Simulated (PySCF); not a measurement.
# B2FH3O: NMR shifts at several levels of theory, part 2 of 2

PySCF 2.14.0. Atoms count from 0.

## (10) Nuclear shieldings: LC-wPBE/pcSseg-2

The job: settings as JSON, then the geometry in Å.

```
{"job": {"kind": "nmr", "xc": "LC-wPBE", "basis": "pcSseg-2", "pop": false}, "charge": 0, "multiplicity": 1}
B     -1.243879    -0.519142    -0.036612
O      0.002856    -0.036183     0.008161
B      1.224340     0.500195    -0.008412
F      1.917058     0.546169     1.118433
H     -2.165943     0.236089     0.169253
H     -1.401047    -1.693517    -0.279275
H      1.702078     0.935705    -1.024061
```

With the program's defaults for keys left out, this is: GIAO LC-wPBE/pcSseg-2 NMR shielding, non-relativistic, gas phase.

Standard output:

```text
coarse grid: 6208 points
cycle   1  E = -226.5448149266  dE =  4.289e-01  |g| = 7.641e-01  |ddm| = 1.665e+00
cycle   2  E = -226.5504010084  dE = -5.586e-03  |g| = 8.322e-01  |ddm| = 6.593e-01
cycle   3  E = -226.6500059796  dE = -9.960e-02  |g| = 4.061e-02  |ddm| = 3.160e-01
cycle   4  E = -226.6505761769  dE = -5.702e-04  |g| = 2.385e-02  |ddm| = 6.643e-02
cycle   5  E = -226.6506673957  dE = -9.122e-05  |g| = 9.702e-03  |ddm| = 1.503e-02
cycle   6  E = -226.6506836067  dE = -1.621e-05  |g| = 1.652e-03  |ddm| = 5.731e-03
cycle   7  E = -226.6506845738  dE = -9.671e-07  |g| = 3.164e-04  |ddm| = 3.059e-03
final grid: 61344 points
cycle   8  E = -226.6488945883  dE = -1.252e-04  |g| = 4.566e-03  |ddm| = 5.399e-02
cycle   9  E = -226.6488952470  dE = -6.587e-07  |g| = 4.213e-03  |ddm| = 3.524e-03
cycle  10  E = -226.6488974185  dE = -2.171e-06  |g| = 4.048e-04  |ddm| = 1.702e-03
cycle  11  E = -226.6488974468  dE = -2.834e-08  |g| = 7.498e-05  |ddm| = 5.727e-04
cycle  12  E = -226.6488974485  dE = -1.670e-09  |g| = 4.361e-05  |ddm| = 8.337e-05
cycle  13  E = -226.6488974489  dE = -4.190e-10  |g| = 1.324e-05  |ddm| = 3.646e-05
converged SCF energy = -226.6488974489

GIAO shielding tensors (ppm)
atom      isotropic    diamagn.    paramagn.     s11        s22        s33       span
  0 B       51.262     192.907    -141.645     -8.138     54.480    107.444    115.583
  1 O       65.454     403.628    -338.174    -21.500     37.706    180.156    201.656
  2 B       77.378     192.959    -115.581     64.916     73.495     93.722     28.806
  3 F      257.717     468.340    -210.623    101.118    282.895    389.138    288.019
  4 H       25.931      28.866      -2.935     25.409     25.926     26.458      1.048
  5 H       25.930      28.855      -2.924     25.423     25.960     26.408      0.984
  6 H       26.639      28.109      -1.470     24.244     26.201     29.473      5.229
```

Wall time 19 s (1 thread of Arm Neoverse V1, shared host); peak memory 0.8 GiB.

In short: δ B0 47.7, B2 21.6, O1 267.2, F3 -54.1, H4 5.39, H6 4.68 ppm (means over like atoms).

## (11) Nuclear shieldings: PBE0/STO-3G

Settings changed since step 10:

```diff
@@ -1,2 +1,2 @@
-{"job": {"kind": "nmr", "xc": "LC-wPBE", "basis": "pcSseg-2", "pop": false}, "charge": 0, "multiplicity": 1}
+{"job": {"kind": "nmr", "xc": "PBE0", "basis": "STO-3G", "pop": true}, "charge": 0, "multiplicity": 1}
 B     -1.243879    -0.519142    -0.036612
```

With the program's defaults for keys left out, this is: GIAO PBE0/STO-3G NMR shielding, non-relativistic, gas phase.

Standard output:

```text
coarse grid: 6208 points
cycle   1  E = -223.2888937869  dE =  3.991e-01  |g| = 5.550e-01  |ddm| = 3.171e+00
cycle   2  E = -223.2152994273  dE =  7.359e-02  |g| = 8.210e-01  |ddm| = 1.571e+00
cycle   3  E = -223.3958093538  dE = -1.805e-01  |g| = 8.855e-02  |ddm| = 8.611e-01
cycle   4  E = -223.3980388505  dE = -2.229e-03  |g| = 2.471e-02  |ddm| = 1.338e-01
cycle   5  E = -223.3982128026  dE = -1.740e-04  |g| = 2.569e-03  |ddm| = 3.079e-02
cycle   6  E = -223.3982157449  dE = -2.942e-06  |g| = 4.680e-04  |ddm| = 5.079e-03
final grid: 61344 points
cycle   7  E = -223.3764826991  dE = -1.628e-06  |g| = 6.984e-03  |ddm| = 1.562e-02
cycle   8  E = -223.3764690332  dE =  1.367e-05  |g| = 1.005e-02  |ddm| = 1.845e-02
cycle   9  E = -223.3764964653  dE = -2.743e-05  |g| = 6.883e-04  |ddm| = 1.102e-02
cycle  10  E = -223.3764966185  dE = -1.532e-07  |g| = 1.119e-04  |ddm| = 1.003e-03
cycle  11  E = -223.3764966227  dE = -4.215e-09  |g| = 1.919e-05  |ddm| = 1.625e-04
cycle  12  E = -223.3764966228  dE = -9.652e-11  |g| = 9.863e-07  |ddm| = 2.219e-05
converged SCF energy = -223.3764966228

GIAO shielding tensors (ppm)
atom      isotropic    diamagn.    paramagn.     s11        s22        s33       span
  0 B       87.263     199.413    -112.151     49.763     78.403    133.622     83.859
  1 O      187.600     384.916    -197.316     -9.487    238.940    333.347    342.833
  2 B      110.807     202.450     -91.643     88.927    117.341    126.153     37.226
  3 F      296.775     452.531    -155.756    130.066    204.164    556.096    426.030
  4 H       27.487      30.827      -3.340     27.323     27.468     27.669      0.345
  5 H       27.468      30.761      -3.293     27.291     27.466     27.647      0.356
  6 H       28.151      30.486      -2.334     26.695     27.128     30.631      3.936
```

Wall time 1.3 s (1 thread of Arm Neoverse V1, shared host); peak memory 0.41 GiB.

Key values: δ B0 41.5, B2 17.9, O1 154.1, F3 7.6, H4 5.13, H6 4.45 ppm (means over like atoms).

## (12) Nuclear shieldings: PBE0/6-31G

Settings changed since step 11:

```diff
@@ -1,2 +1,2 @@
-{"job": {"kind": "nmr", "xc": "PBE0", "basis": "STO-3G", "pop": true}, "charge": 0, "multiplicity": 1}
+{"job": {"kind": "nmr", "xc": "PBE0", "basis": "6-31G", "pop": true}, "charge": 0, "multiplicity": 1}
 B     -1.243879    -0.519142    -0.036612
```

With the program's defaults for keys left out, this is: GIAO PBE0/6-31G NMR shielding, non-relativistic, gas phase.

Standard output:

```text
coarse grid: 6208 points
cycle   1  E = -226.3049591180  dE =  3.960e-01  |g| = 6.771e-01  |ddm| = 2.374e+00
cycle   2  E = -226.1886610963  dE =  1.163e-01  |g| = 1.057e+00  |ddm| = 1.096e+00
cycle   3  E = -226.3888141331  dE = -2.002e-01  |g| = 7.192e-02  |ddm| = 6.948e-01
cycle   4  E = -226.3895119961  dE = -6.979e-04  |g| = 4.257e-02  |ddm| = 7.622e-02
cycle   5  E = -226.3898157667  dE = -3.038e-04  |g| = 3.194e-03  |ddm| = 2.562e-02
cycle   6  E = -226.3898190043  dE = -3.238e-06  |g| = 7.836e-04  |ddm| = 4.647e-03
final grid: 61344 points
cycle   7  E = -226.3765755187  dE = -6.748e-06  |g| = 6.065e-03  |ddm| = 1.159e-02
cycle   8  E = -226.3765655095  dE =  1.001e-05  |g| = 9.728e-03  |ddm| = 9.234e-03
cycle   9  E = -226.3765829181  dE = -1.741e-05  |g| = 6.043e-04  |ddm| = 5.924e-03
cycle  10  E = -226.3765830160  dE = -9.789e-08  |g| = 2.054e-04  |ddm| = 7.188e-04
cycle  11  E = -226.3765830225  dE = -6.534e-09  |g| = 3.026e-05  |ddm| = 1.384e-04
cycle  12  E = -226.3765830227  dE = -1.701e-10  |g| = 2.578e-06  |ddm| = 2.989e-05
converged SCF energy = -226.3765830227

GIAO shielding tensors (ppm)
atom      isotropic    diamagn.    paramagn.     s11        s22        s33       span
  0 B       72.784     194.730    -121.946     19.069     80.858    118.426     99.357
  1 O       67.795     400.663    -332.869    -17.933     49.561    171.756    189.689
  2 B       95.254     195.727    -100.473     84.567     93.123    108.073     23.505
  3 F      241.373     468.418    -227.045     66.502    263.181    394.435    327.933
  4 H       26.198      29.183      -2.984     25.918     26.166     26.512      0.594
  5 H       26.199      29.139      -2.939     25.888     26.174     26.536      0.649
  6 H       27.266      28.741      -1.475     25.400     26.218     30.179      4.779
```

Run time: 2.1 s. Hardware: 1 thread of Arm Neoverse V1, shared host; peak memory 0.41 GiB.

This run: δ B0 40.4, B2 17.9, O1 250.7, F3 -64.0, H4 6.41, H6 5.35 ppm (means over like atoms).

## (13) Comparing the runs: NMR shifts

Shifts (ppm), means over like atoms, with basis size and wall time:

```csv
run,H4,H6,B0,B2,O1,F3,functions,time
PBE0/pcSseg-2,5.41,4.67,45.6,20.4,278.8,-74.7,186,21 s
mPW1PW91/pcSseg-2,5.37,4.64,45.2,20.4,275.6,-74.6,186,13 s
WP04/pcSseg-2,4.72,4.15,42.9,19.9,240.1,-89.4,186,11 s
B97-2/pcSseg-2,5.29,4.58,43.1,19.5,265.1,-79.3,186,11 s
BHandHLYP/pcSseg-2,5.17,4.46,45.6,21.2,255.9,-66.3,186,10 s
CAM-B3LYP/pcSseg-2,5.36,4.66,47.1,21.1,279.4,-66.7,186,16 s
wB97X-D/pcSseg-2,5.29,4.58,43.9,20.1,262.8,-71.0,186,18 s
LC-wPBE/pcSseg-2,5.39,4.68,47.7,21.6,267.2,-54.1,186,19 s
PBE0/STO-3G,5.13,4.45,41.5,17.9,154.1,7.6,23,1.3 s
PBE0/6-31G,6.41,5.35,40.4,17.9,250.7,-64.0,42,2.1 s
```

## (14) Results

This closing draws on all 2 parts.

| quantity | value |
| --- | --- |
| point group | Cs |
| rotational constants (main isotopes) | 42.05, 4.36, 4.10 GHz |
| 1H shifts against TMS (PBE0/pcSseg-2, means over atoms taken as alike) | 5.41, 4.67 ppm |
| 11B shifts against BF3·OEt2 (PBE0/pcSseg-2) | 45.6, 20.4 ppm |
| 17O shifts against H2O (PBE0/pcSseg-2) | 278.8 ppm |
| 19F shifts against CFCl3 (PBE0/pcSseg-2) | -74.7 ppm |
| range of the shift of O1 | 154.1 to 279.4 ppm |
| property runs in this session | 10, of which 0 failed and 1 gave unsound results |

In words: Single values in the summary come from the first run of each kind that ended normally (PBE0/pcSseg-2), which need not be the best level. Relaxing lowered the energy by 0.245 eV in 14 steps; the close pair that moved most is B2–F3, from 1.378 to 1.324 Å. At PBE0/pcSseg-2: The widest tensor belongs to F3: span 285 ppm, with a paramagnetic part of -218 ppm. In ppm, O1 moves most: its shift spreads over 125.3 ppm, from 154.1 (PBE0/STO-3G) to 279.4 (CAM-B3LYP/pcSseg-2). A minimal basis is unusable for shieldings, so that end is no result.
